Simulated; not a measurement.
# C2H3N3 (1H-1,2,4-triazole) at BLYP/def2-SVP

What is the electronic atomisation energy of C2H3N3 (1H-1,2,4-triazole) at BLYP/def2-SVP? 

The calculation is run with an electronic-structure code.

53 further runs of the same task are left out: 53 set aside as unsound or not needed. Runs told in other sessions of the task aren't counted.

**1. The molecule**

C2H3N3: 8 atoms, total charge 0, spin state singlet. SMILES: `c1nc[nH]n1`. Geometry: relaxed at PBE0-D4/def2-TZVP.

Bond lengths: C1–N2 1.355 Å, N2–C3 1.313 Å, C3–N4 1.340 Å, C1–N5 1.316 Å, N4–N5 1.340 Å, C1–H6 1.079 Å, C3–H7 1.080 Å, N4–H8 1.005 Å. Some angles: C1–N2–C3 102.7°, N2–C1–N5 115.0°, N2–C3–N4 109.8°, C3–N4–N5 110.5°, C1–N5–N4 102.0°, N2–C1–H6 123.3°, N5–C1–H6 121.6°, N2–C3–H7 126.7°, N4–C3–H7 123.6°, C3–N4–H8 129.4°.

**2. A single-point energy at BLYP/def2-SVP**

molecule.yaml

```yaml
crystal:
  periodic: [false, false, false]
  atoms:
    - {symbol: C, position_ang: [-0.530960, 1.103010, -0.164660]}
    - {symbol: "N", position_ang: [0.765900, 0.955480, 0.199070]}
    - {symbol: C, position_ang: [0.902380, -0.348850, 0.256780]}
    - {symbol: N, position_ang: [-0.258410, -0.940460, -0.057820]}
    - {symbol: N, position_ang: [-1.193820, -0.021370, -0.332430]}
    - {symbol: H, position_ang: [-1.000220, 2.063970, -0.309960]}
    - {symbol: H, position_ang: [1.798670, -0.892590, 0.514800]}
    - {symbol: H, position_ang: [-0.483540, -1.919190, -0.105790]}
basis:
  gaussian:
    orbitals: def2-SVP
hamiltonian:
  xc: {name: BLYP}
accuracy: high
output:
  orbitals: {seedname: orbitals}
```

The run is started by

```bash
$ dft run molecule.yaml --threads 1 --pin off --max-ram 3480MiB --events-out events.jsonl --progress --plain --runs-dir runs
```

What it wrote:

```text
Warning: RAYON_NUM_THREADS=1 ignored (pool sized by the plan → 1); use --threads N
Functional definition: BLYP
  name "BLYP"
  parameter beta = 0.0042
  parameter a = 0.04918
  parameter b = 0.132
  parameter c = 0.2533
  parameter d = 0.349
  exchange = b88_x(beta = beta)
  correlation = lyp_c(a = a, b = b, c = c, d = d)
2085 factors; integrals over basis functions are off by at most 3.4e-9 eV
mean field evaluation 1: about -6578.3562 eV, gradient 5.3e1 eV
mean field evaluation 2: about -6566.2821 eV, gradient 8.9e1 eV
mean field evaluation 4: about -6584.9872 eV, gradient 9.7e0 eV
mean field evaluation 8: about -6585.1825 eV, gradient 6.0e-2 eV
mean field evaluation 16: about -6585.1798 eV, gradient 2.4e-5 eV
mean field -6585.17983323 eV, -242.0008952760 hartree, gradient 4.0e-8 eV, S^2 0.000000; 0 other end points of the search recorded, 0 dependent functions left out
reference -6585.17988025 eV, -242.0008970041 hartree; 18, 18 occupied and 67, 67 virtual orbitals, 2085 factors
Total energy: -6585.17988025 eV, -242.0008970041 hartree
```

Wall time 5.4 s (1 thread of Arm Neoverse V1, shared host); peak memory 0.22 GiB.

**3. The C atom, same level**

job.yaml

```yaml
basis:
  gaussian: {orbitals: def2-SVP}
crystal:
  periodic: [false, false, false]
  atoms:
    - {symbol: C, position_ang: [0.000000, 0.000000, 0.000000]}
magnetization: {spin_polarized: true, initial_magnetization: 2}
hamiltonian: {xc: {name: BLYP}}
accuracy: high
```

The run is started by

```bash
$ dft run job.yaml --threads 1 --pin off --max-ram 3480MiB --events-out events.jsonl --progress --plain --runs-dir runs
```

What it wrote:

```text
Warning: RAYON_NUM_THREADS=1 ignored (pool sized by the plan → 1); use --threads N
[... 9 set-up lines as earlier in the session ...]
95 factors; integrals over basis functions are off by at most 1.9e-9 eV
mean field evaluation 1: about -1028.4311 eV, gradient 5.0e0 eV
mean field evaluation 2: about -1028.5374 eV, gradient 3.1e0 eV
mean field evaluation 4: about -1028.6092 eV, gradient 2.2e-1 eV
mean field evaluation 8: about -1028.6094 eV, gradient 1.9e-5 eV
mean field evaluation 16: about -1028.6094 eV, gradient 5.2e-2 eV
mean field evaluation 32: about -1028.6095 eV, gradient 5.2e-2 eV
mean field -1028.60939123 eV, -37.8006979111 hartree, gradient 8.7e-8 eV, S^2 2.002222; 8 other end points of the search recorded, 0 dependent functions left out
reference -1028.60941866 eV, -37.8006989194 hartree; 4, 2 occupied and 10, 12 virtual orbitals, 95 factors
Total energy: -1028.60941866 eV, -37.8006989194 hartree
```

It took 0.85 s on 1 thread of Arm Neoverse V1, shared host.

**4. The H atom**

molecule.yaml

```yaml
crystal:
  periodic: [false, false, false]
  atoms:
    - symbol: H
      position_ang: [0.000000, 0.000000, 0.000000]
basis:
  gaussian:
    orbitals: def2-SVP
magnetization:
  spin_polarized: true
  initial_magnetization: 1
hamiltonian:
  xc: {name: BLYP}
accuracy: high
```

Run the same way, it converges to -0.49640 Eh (log not shown).

**5. The N atom**

in.yaml

```yaml
crystal:
  periodic: [false, false, false]
  atoms:
    - {symbol: N, position_ang: [0.000000, 0.000000, 0.000000]}
basis:
  gaussian:
    orbitals: def2-SVP
magnetization:
  spin_polarized: true
  initial_magnetization: 3
hamiltonian:
  xc: {name: BLYP}
accuracy: high
```

The run is started by

```bash
$ dft run in.yaml --threads 1 --pin off --max-ram 3480MiB --events-out events.jsonl --progress --plain --runs-dir runs
```

What it wrote:

```text
Warning: RAYON_NUM_THREADS=1 ignored (pool sized by the plan → 1); use --threads N
[... 9 set-up lines as earlier in the session ...]
95 factors; integrals over basis functions are off by at most 1.5e-9 eV
mean field evaluation 1: about -1483.3777 eV, gradient 6.8e0 eV
mean field evaluation 2: about -1483.4667 eV, gradient 5.5e0 eV
mean field evaluation 4: about -1483.6210 eV, gradient 1.6e-2 eV
mean field evaluation 8: about -1483.6208 eV, gradient 1.1e-5 eV
mean field -1483.62081593 eV, -54.5220593510 hartree, gradient 1.9e-8 eV, S^2 3.752420; 0 other end points of the search recorded, 0 dependent functions left out
reference -1483.62083776 eV, -54.5220601535 hartree; 5, 2 occupied and 9, 12 virtual orbitals, 95 factors
Total energy: -1483.62083776 eV, -54.5220601535 hartree
```

It took 0.26 s on 1 thread of Arm Neoverse V1, shared host.

**6. Results**

At BLYP/def2-SVP:

| quantity | value |
| --- | --- |
| molecule: total energy | -242.00090 Eh |
| molecule: HOMO energy | -6.06 eV |
| molecule: LUMO energy | -0.59 eV |
| molecule: HOMO–LUMO gap | 5.46 eV |
| C atom: total energy | -37.80070 Eh |
| C atom: ⟨S²⟩ | 2.002 |
| H atom: total energy | -0.49640 Eh |
| H atom: ⟨S²⟩ | 0.750 |
| N atom: total energy | -54.52206 Eh |
| N atom: ⟨S²⟩ | 3.752 |
| electronic atomisation energy | 36.575 eV |

**Reading.** Taking the molecule apart into free atoms costs 36.57 eV (843 kcal/mol), before zero-point energy and without spin-orbit coupling.
